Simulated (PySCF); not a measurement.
# CH2BNO (SMILES OC1=NB1), step by step

Wanted: a geometry optimisation (HF-D3(BJ)/6-31G**), then the harmonic vibrations, then the energy (NEVPT2(4,4)/6-311G**), then the vertical excitations (ADC(2)/cc-pVDZ) of CH2BNO. 

The results are computed with PySCF 2.14.0.

## 1. The molecule

CH2BNO has 6 atoms, charge 0, and is taken as a singlet. SMILES: `OC1=NB1`. The shape comes from a force field and isn't a relaxed structure. This is one conformer, not always the lowest. The run starts from this shape.

Bond lengths: O1–C2 1.386 Å, C2–N3 1.379 Å, C2–B4 1.439 Å, N3–B4 1.498 Å, O1–H5 1.027 Å, B4–H6 1.187 Å. Angles: O1–C2–N3 148.7°, O1–C2–B4 146.8°, N3–C2–B4 64.2°, C2–N3–B4 59.9°, C2–B4–N3 56.0°, C2–O1–H5 120.7°, C2–B4–H6 155.5°, N3–B4–H6 147.3°.

## 2. A geometry optimisation at HF-D3(BJ)/6-31G(d,p) (Cartesian functions) (run 1)

Contents of run.py:

```python
from pyscf import gto
from pyscf.geomopt.geometric_solver import kernel as optimise

molecule = gto.M(
    atom='''
O      0.737000     0.549900    -1.256800
C      0.023100    -0.045900    -0.229300
N     -0.769900    -1.087100     0.204600
B     -0.276600    -0.061300     1.178200
H      0.678300     0.186900    -2.215600
H     -0.349700     0.393500     2.272600
''',
    cart=True,
    verbose=3,
    charge=0,
    basis='6-31g**',
    max_memory=1860,
)

mf = molecule.RHF()
mf.disp = 'd3bj'
converged, mol_eq = optimise(mf, maxsteps=100, convergence_set='GAU_TIGHT')
print('converged:', converged)
print(mol_eq.tostring())

mf.reset(mol_eq)
molecule = mol_eq
mf.kernel()
e_tot = mf.e_tot
print(f'total energy: {e_tot:.8f} hartree')
```

The run is started by

```bash
$ OMP_NUM_THREADS=1 python run.py
```

Output:

```text
convergence_set           GAU_TIGHT
[... 56 lines left out ...]
WARN: Mole.unit (angstrom) is changed to Bohr
[... 24 lines left out ...]
converged SCF energy = -193.018242773874
[... 68 lines left out ...]
converged SCF energy = -193.030099656043
[... 68 lines left out ...]
converged SCF energy = -193.030249376205
[... 68 lines left out ...]
converged SCF energy = -193.030265866249
[... 68 lines left out ...]
converged SCF energy = -193.03026720589
[... 58 lines left out ...]
Converged! =D
[... 1 line left out ...]
converged: True
O           0.71906695        0.54126304       -1.31851491
C           0.16368084        0.14388857       -0.20902026
N          -0.58758744       -0.86273597        0.05963446
B          -0.29085631       -0.01134548        1.14542136
H           0.48676359       -0.06521308       -2.01091771
H          -0.44886762        0.19014292        2.28709706
converged SCF energy = -193.030267207313
total energy: -193.03026721 hartree
```

It took 53 s on 1 thread of Intel Xeon Platinum 8259CL at 2.50GHz (Skylake/Cascade Lake), shared host; peak memory 0.16 GiB.

Steps, from the record of the run:

```
step  energy from the first frame kept (eV)  largest force (eV/Å)
   0                                 0.0000                6.1705
   1                                -0.8353                2.2833
   2                                -1.0990                1.8002
   3                                -1.1522                0.4351
   4                                -1.1580                0.2814
   5                                -1.1601                0.1941
   6                                -1.1617                0.1333
   7                                -1.1620                0.0972
   8                                -1.1623                0.0573
   9                                -1.1624                0.0420
  10                                -1.1625                0.0171
  11                                -1.1625                0.0110
  12                                -1.1625                0.0056
  13                                -1.1625                0.0012
  14                                -1.1625                0.0003
  15                                -1.1625                0.0002
```

After the run. Bond lengths: O1–C2 1.303 Å, C2–N3 1.284 Å, C2–B4 1.437 Å, N3–B4 1.411 Å, O1–H5 0.949 Å, B4–H6 1.170 Å. Angles: O1–C2–N3 131.8°, O1–C2–B4 166.0°, N3–C2–B4 62.2°, C2–N3–B4 64.2°, C2–B4–N3 53.6°, C2–O1–H5 108.8°, C2–B4–H6 160.7°, N3–B4–H6 145.7°.

## 3. The harmonic vibrations at HF-D3(BJ)/6-31G(d,p) (Cartesian functions) (run 2)

Contents of run.py:

```python
# OC1=NB1
import numpy
from pyscf import gto, symm
from pyscf.hessian import thermo

mol = gto.M(
    atom='''
O        0.680153       0.572127      -1.134189
C        0.124767       0.174753      -0.024694
N       -0.626501      -0.831872       0.243960
B       -0.329770       0.019519       1.329747
H        0.447850      -0.034349      -1.826592
H       -0.487782       0.221007       2.471423
''',
    charge=0,
    max_memory=1860,
    verbose=3,
    cart=True,
    basis='6-31g**',
)

mf = mol.RHF()
mf.disp = 'd3bj'
mf.kernel()

etot = mf.e_tot
print('E = %.10f Eh' % etot)
hess = mf.Hessian().kernel()
modes = thermo.harmonic_analysis(mol, hess)
print('frequencies (1/cm)', numpy.round(modes['freq_wavenumber'], 1))
symm.geom.TOLERANCE = 1e-3  # for the symmetry number
th = thermo.thermo(mf, modes['freq_au'], 800, 101325)
thermo.dump_thermo(mol, th)
```

The run is started by

```bash
$ OMP_NUM_THREADS=1 python run.py
```

Output:

```text
converged SCF energy = -193.030267207313
E = -193.0302672073 Eh

WARN: DFTD3 does not support analytical Hessian, using finite difference

WARN: Mole.unit (angstrom) is changed to Bohr

frequencies (1/cm) [ 468.   480.8  659.4  864.7  867.9  963.6 1253.5 1347.2 1618.4 1887.8
 2910.7 4096.1]
temperature 800.0000 [K]
pressure 101325.00 [Pa]
Rotational constants [GHz] 35.47262 7.67305 6.30847
Symmetry number 1
Zero-point energy (ZPE) 0.03968 [Eh]   104184.613 [J/mol]
                           tot       elec      trans        rot        vib
Entropy [J/mol/K]       338.690      0.000    179.205    107.507     51.978
Cv [J/mol/K]             88.141      0.000     12.472     12.472     63.198
Cp [J/mol/K]             96.456      0.000     20.786     12.472     63.198
Internal energy [J/mol]                      9977.352   9977.352 129523.513
Internal energy [Eh]   -192.97333  -193.03027
Enthalpy [J/mol]                            16628.920   9977.352 129523.513
Enthalpy [Eh]          -192.97080
Gibbs free energy [J/mol]                  -126734.783 -76028.525  87940.750
Gibbs free energy [Eh] -193.07400
```

Run time: 33 s. Hardware: 1 thread of Intel Xeon Platinum 8259CL at 2.50GHz (Skylake/Cascade Lake), shared host; peak memory 0.15 GiB.

## 4. The energy at NEVPT2(4,4)/6-311G(d,p) (density fitting with cc-pvqz-jkfit) (run 3)

Contents of calc.py:

```python
# OC1=NB1
from pyscf import gto, mcscf, mrpt

mol = gto.M(
    atom='''
O    0.719067   0.541263  -1.318515
C    0.163681   0.143889  -0.209020
N   -0.587587  -0.862736   0.059634
B   -0.290856  -0.011345   1.145421
H    0.486764  -0.065213  -2.010918
H   -0.448868   0.190143   2.287097
''',
    verbose=4,
    max_memory=1860,
    basis='6-311g**',
)

myscf = mol.RHF()
myscf = myscf.density_fit(auxbasis='cc-pvqz-jkfit')
myscf.kernel()

cas = mcscf.CASSCF(myscf, 4, 4)
cas.fix_spin_(ss=0.0)
cas.natorb = True
cas.kernel()
e_pt2 = mrpt.NEVPT(cas).kernel()
energy = cas.e_tot + e_pt2
print('E = %.10f Eh' % energy)
myscf.analyze()
```

The run is started by

```bash
$ OMP_NUM_THREADS=1 python calc.py
```

Output:

```text
PySCF version 2.14.0

[... 63 lines left out ...]
converged SCF energy = -193.044597464431
[... 120 lines left out ...]
DFT Exchange-Correlation Energy =      -24.706799752423279
[... 13 lines left out ...]
MO #12  energy= -0.516464240002133 occ= 2
[... 11 lines left out ...]
MO #24  energy= 0.506635621403056  occ= 0
[... 11 lines left out ...]
MO #36  energy= 1.05551785078641   occ= 0
[... 11 lines left out ...]
MO #48  energy= 1.72549140038936   occ= 0
[... 11 lines left out ...]
MO #60  energy= 2.71910241848884   occ= 0
[... 11 lines left out ...]
MO #72  energy= 3.83606181765722   occ= 0
[... 11 lines left out ...]
MO #84  energy= 51.5833673919978   occ= 0
[... 93 lines left out ...]
Dipole moment(X, Y, Z, Debye):  0.40199,  0.38176, -0.55588
```

Wall time 35 s (1 thread of Intel Xeon Platinum 8259CL at 2.50GHz (Skylake/Cascade Lake), shared host); peak memory 0.19 GiB.

## 5. The vertical excitations at ADC(2)/cc-pVDZ (root kind ee) (run 4)

Contents of run.py:

```python
from pyscf import gto, scf, adc

molecule = gto.Mole()
molecule.atom = '''
O    0.719067   0.541263  -1.318515
C    0.163681   0.143889  -0.209020
N   -0.587587  -0.862736   0.059634
B   -0.290856  -0.011345   1.145421
H    0.486764  -0.065213  -2.010918
H   -0.448868   0.190143   2.287097
'''
molecule.max_memory = 1860
molecule.spin = 0
molecule.verbose = 4
molecule.basis = 'cc-pvdz'
molecule.build()

hf = scf.RHF(molecule)
hf.kernel()

myadc = adc.ADC(hf)
myadc.method = 'adc(2)'

myadc.method_type = 'ee'
e, vec, osc, x = myadc.kernel(nroots=5)

roots = e * 27.211386
print('root  energy (eV)  strength')
for i, (w, f) in enumerate(zip(roots, osc), 1):
    print('%3d %10.4f %10.5f' % (i, w, f))
```

The run is started by

```bash
$ OMP_NUM_THREADS=1 python run.py
```

Output:

```text
PySCF version 2.14.0

[... 62 lines left out ...]
converged SCF energy = -193.0108539645
[... 11 lines left out ...]
******** <class 'pyscf.adc.radc_ee.RADCEE'> ********
max_space = 12
max_cycle = 50
conv_tol = 1e-08

*************************************************************
        ADC calculation summary (singlet states only)
*************************************************************
adc(2) root 0  |  Energy (Eh) =   0.2074499017  |  Energy (eV) =   5.64499936  |  Osc. strength = 0.00007396  |  conv = True
adc(2) root 1  |  Energy (Eh) =   0.2405262047  |  Energy (eV) =   6.54505140  |  Osc. strength = 0.00030001  |  conv = True
adc(2) root 2  |  Energy (Eh) =   0.2997900672  |  Energy (eV) =   8.15770324  |  Osc. strength = 0.07196854  |  conv = True
adc(2) root 3  |  Energy (Eh) =   0.3003614531  |  Energy (eV) =   8.17325145  |  Osc. strength = 0.00113465  |  conv = True
adc(2) root 4  |  Energy (Eh) =   0.3206747704  |  Energy (eV) =   8.72600497  |  Osc. strength = 0.06566075  |  conv = True
root  energy (eV)  strength
  1     5.6450    0.00007
  2     6.5451    0.00030
  3     8.1577    0.07197
  4     8.1733    0.00113
  5     8.7260    0.06566
```

Run time: 31 s. Hardware: 1 thread of Intel Xeon Platinum 8259CL at 2.50GHz (Skylake/Cascade Lake), shared host; peak memory 0.63 GiB.

The roots found:

```csv
excited state,energy (eV),strength
1,5.645,0.0001
2,6.545,0.0003
3,8.158,0.0720
4,8.173,0.0011
5,8.726,0.0657
```

## 6. Summary of results

```
                                                                        quantity             value
                               run 1, HF-D3(BJ)/6-31G**: total energy at the end     -193.03027 Eh
                                         run 1, HF-D3(BJ)/6-31G**: dipole moment            0.82 D
                                           run 1, HF-D3(BJ)/6-31G**: HOMO energy         -11.03 eV
                                           run 1, HF-D3(BJ)/6-31G**: LUMO energy           4.17 eV
                                         run 1, HF-D3(BJ)/6-31G**: HOMO–LUMO gap          15.19 eV
                                     run 1, HF-D3(BJ)/6-31G**: dispersion energy     -79.86 kJ/mol
                            run 2, HF-D3(BJ)/6-31G**: lowest harmonic wavenumber          468 cm⁻¹
                           run 2, HF-D3(BJ)/6-31G**: highest harmonic wavenumber         4096 cm⁻¹
                                     run 2, HF-D3(BJ)/6-31G**: zero-point energy      104.2 kJ/mol
run 2, HF-D3(BJ)/6-31G**: ideal-gas entropy at 800 K (symmetry number 1 as used)  80.9 cal/(mol K)
                                       run 3, NEVPT2(4,4)/6-311G**: total energy     -193.67384 Eh
               run 3, NEVPT2(4,4)/6-311G**: dipole moment (Hartree–Fock density)            0.79 D
                run 3, NEVPT2(4,4)/6-311G**: HOMO energy (Hartree–Fock orbitals)         -11.13 eV
                run 3, NEVPT2(4,4)/6-311G**: LUMO energy (Hartree–Fock orbitals)           3.68 eV
              run 3, NEVPT2(4,4)/6-311G**: HOMO–LUMO gap (Hartree–Fock orbitals)          14.81 eV
                     run 4, ADC(2)/cc-pVDZ: dipole moment (Hartree–Fock density)            0.89 D
                      run 4, ADC(2)/cc-pVDZ: HOMO energy (Hartree–Fock orbitals)         -11.03 eV
                      run 4, ADC(2)/cc-pVDZ: LUMO energy (Hartree–Fock orbitals)           3.80 eV
                    run 4, ADC(2)/cc-pVDZ: HOMO–LUMO gap (Hartree–Fock orbitals)          14.83 eV
                                       run 4, ADC(2)/cc-pVDZ: correlation energy        -543.6 mEh
                                 run 4, ADC(2)/cc-pVDZ: lowest excitation energy           5.64 eV
```

What this shows: The optimisation (run 1, HF-D3(BJ)/6-31G**) took 15 steps and changed the energy by -1.163 eV. All 12 modes (run 2, HF-D3(BJ)/6-31G**) are real, so the shape is a minimum at this level. Mulliken charges (run 2, HF-D3(BJ)/6-31G**) run from -0.57 on O1 to +0.44 on C2; they depend strongly on the basis. The brightest of the 5 transitions from the ground state lies at 8.16 eV (152 nm, f = 0.072); the lowest, at 5.64 eV, has f = 0.000. Mulliken charges (run 4, ADC(2)/cc-pVDZ) of the mean-field density run from -0.23 on O1 to +0.20 on C2; they depend strongly on the basis.
